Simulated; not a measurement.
# LaB6 (element-swapped structure): how the settings move a single-point run

Question: which choices in the input matter for LaB6 (element-swapped structure)?

Computed with an electronic-structure code (reference: DFT r2SCAN, plane waves, PAW, scalar-relativistic, no spin polarisation, unless a step's input says otherwise).

## 1. The system as given

Symmetry: Pm-3m, No. 221, cubic system. The conventional cell has a = 4.113 Å, b = 4.113 Å, c = 4.113 Å, α = 90.00°, β = 90.00°, γ = 90.00°. La (site symmetry m-3m) is surrounded by 24 B at 3.03 Å. Around B (site symmetry 4mm) lie 5 B at 1.70 Å.

As a file:

```
La B
1.0
     4.11319    0.00000    0.00000
     0.00000    4.11319    0.00000
     0.00000    0.00000    4.11319
La B
1 6
Direct
  0.00000 0.00000 0.00000
  0.20700 0.50000 0.50000
  0.50000 0.20700 0.50000
  0.79300 0.50000 0.50000
  0.50000 0.79300 0.50000
  0.50000 0.50000 0.20700
  0.50000 0.50000 0.79300
```

## 2. The reference run

input.yaml reads:

```yaml
crystal:
  lattice:
    - [4.113189, 0.0, 0.0]
    - [0.0, 4.113189, 0.0]
    - [0.0, 0.0, 4.113189]
  atoms:
    - { symbol: La, position: [0.0, 0.0, 0.0] }
    - { symbol: B, position: [0.207, 0.5, 0.5] }
    - { symbol: B, position: [0.5, 0.207, 0.5] }
    - { symbol: B, position: [0.793, 0.5, 0.5] }
    - { symbol: B, position: [0.5, 0.793, 0.5] }
    - { symbol: B, position: [0.5, 0.5, 0.207] }
    - { symbol: B, position: [0.5, 0.5, 0.793] }
  symmetry: { tolerance: 0.0003 }
kpoints:
  mp_grid: { grid: [5, 5, 5], shift: [0, 0, 0] }
magnetization:
  spin_polarized: false
scf:
  occupations: { method: fermi_dirac, width: 0.0491 }
hamiltonian:
  pseudopotentials: { kind: paw }
  xc: r2scan
basis:
  ecutwfc: 500
output:
  forces: true
  stress: true
  eigenvalues: true
```

Run with:

```console
> dft run input.yaml --threads 1 --pin off --max-ram 2560MiB --backend cpu --events-out ev --progress --plain --runs-dir out
```

## 3. Changed: occupations.method methfessel_paxton, occupations.width 0.025, preconditioner kerker_dos, ecutrho_ratio 4

Changes to input.yaml since step 2:

```diff
@@ -19,3 +19,4 @@
 scf:
-  occupations: { method: fermi_dirac, width: 0.0491 }
+  occupations: { method: methfessel_paxton, width: 0.025 }
+  mixing: { preconditioner: kerker_dos }
 hamiltonian:
@@ -25,2 +26,3 @@
   ecutwfc: 500
+  ecutrho_ratio: 4
 output:
@@ -29 +31,5 @@
   eigenvalues: true
+  write_density: true
+  write_potential: true
+  elf: true
+  volumetric_format: npy
```

## 4. Changed: n_extra_bands 8, hubbard.sites [{species: La, l: f, u_eff: 5.0}], hubbard.double_counting amf

Changes to input.yaml since step 2:

```diff
@@ -20,2 +20,3 @@
   occupations: { method: fermi_dirac, width: 0.0491 }
+  n_extra_bands: 8
 hamiltonian:
@@ -23,2 +24,3 @@
   xc: r2scan
+  hubbard: { sites: [{ species: La, l: f, u_eff: 5.0 }], double_counting: amf }
 basis:
@@ -29 +31,5 @@
   eigenvalues: true
+  write_density: true
+  write_potential: true
+  elf: true
+  volumetric_format: npy
```

## 5. Variant: occupations.method tetrahedron_uncorrected, lower_state_search standard, ecutwfc 51.4 Ry, width left out

Changes to input.yaml since step 2:

```diff
@@ -19,3 +19,4 @@
 scf:
-  occupations: { method: fermi_dirac, width: 0.0491 }
+  occupations: { method: tetrahedron_uncorrected }
+  lower_state_search: standard
 hamiltonian:
@@ -24,3 +25,3 @@
 basis:
-  ecutwfc: 500
+  ecutwfc: "51.4 Ry"
 output:
```

## 6. The same system, input altered

Changes to input.yaml since step 2:

```diff
@@ -20,2 +20,3 @@
   occupations: { method: fermi_dirac, width: 0.0491 }
+  max_iter: 50
 hamiltonian:
@@ -24,3 +25,3 @@
 basis:
-  ecutwfc: 500
+  ecutwfc: 30
 output:
```

(Steps that only read results are left out.)

Q: Predict the outcome of this session. Wanted: for each run, ending; energy change; pressure; gap; force.

The runs gave:

| run | ending | energy change | pressure (GPa) | gap (eV) | force (eV/Å) | cycles | time |
| --- | --- | --- | --- | --- | --- | --- | --- |
| reference | converged | 0 | 7.8 | 0.00 | 2.01 | 6 | 3.2 s |
| 1: occupations.method methfessel_paxton, occupations.width 0.025, preconditioner kerker_dos, ecutrho_ratio 4 | converged | 0.0 meV/atom (σ→0) | 7.7 | 0.00 | 2.01 | 8 | 4.2 s |
| 2: n_extra_bands 8, hubbard.sites [{species: La, l: f, u_eff: 5.0}], hubbard.double_counting amf | converged | -0.1 meV/atom (U changed: no physical gain or loss) | 7.8 | 0.00 | 2.01 | 8 | 5.4 s |
| 3: occupations.method tetrahedron_uncorrected, lower_state_search standard, ecutwfc 51.4 Ry, width left out | converged | +24.1 meV/atom (σ→0) | 8.3 | 0.00 | 1.99 | 6 | 5.2 s |
| 4: ecutwfc 30 | converged | +22.92 eV/atom | -191.6 | 0.00 | 28.39 | 8 | 0.63 s |

Times don't compare one to one where runs were asked for different outputs or read a saved state (see the inputs); cycles may leave out searches for a lower state.

Residual by cycle in the longest SCF loop of each run; runs are numbered as in the table. The quantity is the density residual dr2, in eV.

```csv
cycle,reference,run 1,run 2,run 3,run 4
1,0.0853,0.0855,8.42,0.0674,56.6
2,0.0135,0.0538,1.51,0.0175,24
3,3.8e-4,0.00645,0.0355,3.4e-4,0.148
4,4.9e-5,0.00147,0.0257,7.3e-5,0.00669
5,3.9e-6,2.2e-4,0.00381,4.8e-6,3.5e-4
6,4.9e-8,3.1e-6,1.1e-5,4.0e-8,4.6e-6
7,-,2.7e-7,9.6e-7,-,3.7e-8
8,-,1.4e-8,3.4e-8,-,1.9e-10
```

**Reading.** Run 4 ran under the cutoff that the potentials recommend, as the log warns, so basis error is mixed into its values, and swamps them where the cutoff is far short. A changed U is a change of model: its shifts are not errors of convergence.

Caveats on the reference run: it is run without spin, though an odd electron count or open d shells could carry moments; its mesh is coarse for a cell with so small a gap or none; the cell is far from equilibrium (8 GPa, forces up to 2.0 eV/Å), so its values aren't those of the relaxed material; the structure is made up and not relaxed.

Timing: 5 timed runs behind this (inputs of 7 atoms) took 0.63 to 5.4 s of wall time each (median 4.2 s), on one thread of Arm Neoverse V1. The hosts were shared with other jobs. The program was a development build.
